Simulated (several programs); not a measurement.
**BeSnP2 (ordering on zincblende) from semi-empirical methods to plane-wave DFT**

An ordered 8-atom cell of BeSnP2 on the zincblende lattice (Pmn2_1), relaxed with r2SCAN in the unnamed code, was computed with several methods. Space group Pmn2_1 (No. 31), orthorhombic; conventional cell a = 3.849 Å, b = 7.675 Å, c = 5.409 Å, 19.97 Å³ an atom. Be has 4 P at 2.20–2.23 Å; P has 3 Be at 2.20–2.22 Å and 1 Sn at 2.46 Å; Sn has 4 P at 2.46–2.55 Å; P has 1 Be at 2.23 Å and 3 Sn at 2.52–2.55 Å. The cell comes from a prototype generator: it can be a known phase or a hypothetical one. Spin polarisation is off.

Space group Pmn2_1 (No. 31). a = 3.849 Å, b = 7.675 Å, c = 5.409 Å, α = 90.00°, β = 90.00°, γ = 90.00°

| atom | site | symmetry | x | y | z |
| --- | --- | --- | --- | --- | --- |
| Be | 2a | m.. | 0.0000 | 0.6049 | 0.9887 |
| P | 2a | m.. | 0.5000 | 0.5921 | 0.7854 |
| Sn | 2a | m.. | 0.0000 | 0.1500 | 0.0137 |
| P | 2a | m.. | 0.5000 | 0.1511 | 0.7122 |

Gaps and times are for a single point on this cell; volume and bulk modulus come from each method's own relaxation or energy curve at fixed shape, which is too stiff where a cell has free coordinates or axes. Times are rough, from shared hosts (Arm Neoverse V1; NVIDIA H100 80GB HBM3). A double dagger marks a value from a curve with shape and coordinates held. PM6 (MOPAC), PM7 (MOPAC), GFN1-xTB (tblite) treat a cluster of cells at its zone centre, which samples few k points: where these miss a band edge, the gap comes out too large for that reason alone. Gaps from k meshes are read at a limited set of points (mesh, symmetry points, PBE's band edges), so each method's own least gap may be somewhat smaller. xTB and the PM methods were fitted mostly to molecules, and can miss a solid's gap by electronvolts. Minimal bases can be far off for gaps. Times of the plane-wave rungs are withheld (a dash), since they come from other jobs, hosts and meshes; the meshes of hybrids and Hartree-Fock don't converge their gaps to the digits shown. GLLB-SC's gap includes the derivative discontinuity. d marks a direct gap, i an indirect one (no mark: not told apart), a dash a value that wasn't computed or didn't pass its checks.

```
                          method              kind  gap (eV)  own volume (Å³/atom)  bulk modulus (GPa)  atoms computed  processor time
light PBE (260 eV, its own mesh)  light plane-wave    0.62 d                     –                   –               8           5.1 s
               GFN1-xTB (tblite)     tight binding      0.83                19.37‡                 84‡         cluster               –
                  PBE/SZV (CP2K)       small basis    1.08 i                     –                   –               8               –
                     PM6 (MOPAC)    semi-empirical      5.27                     –                   –         cluster               –
                     PM7 (MOPAC)    semi-empirical      4.52                19.18‡                134‡         cluster               –
                 PBE/DZVP (CP2K)       small basis    0.65 d                     –                   –               8               –
                         PBE+SOC         semilocal    0.60 d                     –                   –               8               –
                             PBE         semilocal    0.61 d                 20.21                 76‡               8               –
                           HSE06            hybrid    1.20 d                     –                   –               8               –
                          r2SCAN         semilocal    0.82 d                 19.97                 82‡               8               –
                  GLLB-SC (GPAW)   model potential      1.22                     –                   –               8               –
                            PBE0            hybrid    1.86 d                     –                   –               8               –
```

Against HSE06 (1.20 eV) the nearest gap at the points sampled is that of GLLB-SC (GPAW) (+0.01 eV) and the farthest that of PM6 (MOPAC) (+4.06 eV). HSE06 is only a yardstick of convenience, and nearness to it can be luck.

Volumes against r2SCAN's: PBE +1.2 %.

Runs without a result: GFN2-xTB (tblite) (single point).

Only the rows marked +SOC include spin-orbit coupling.
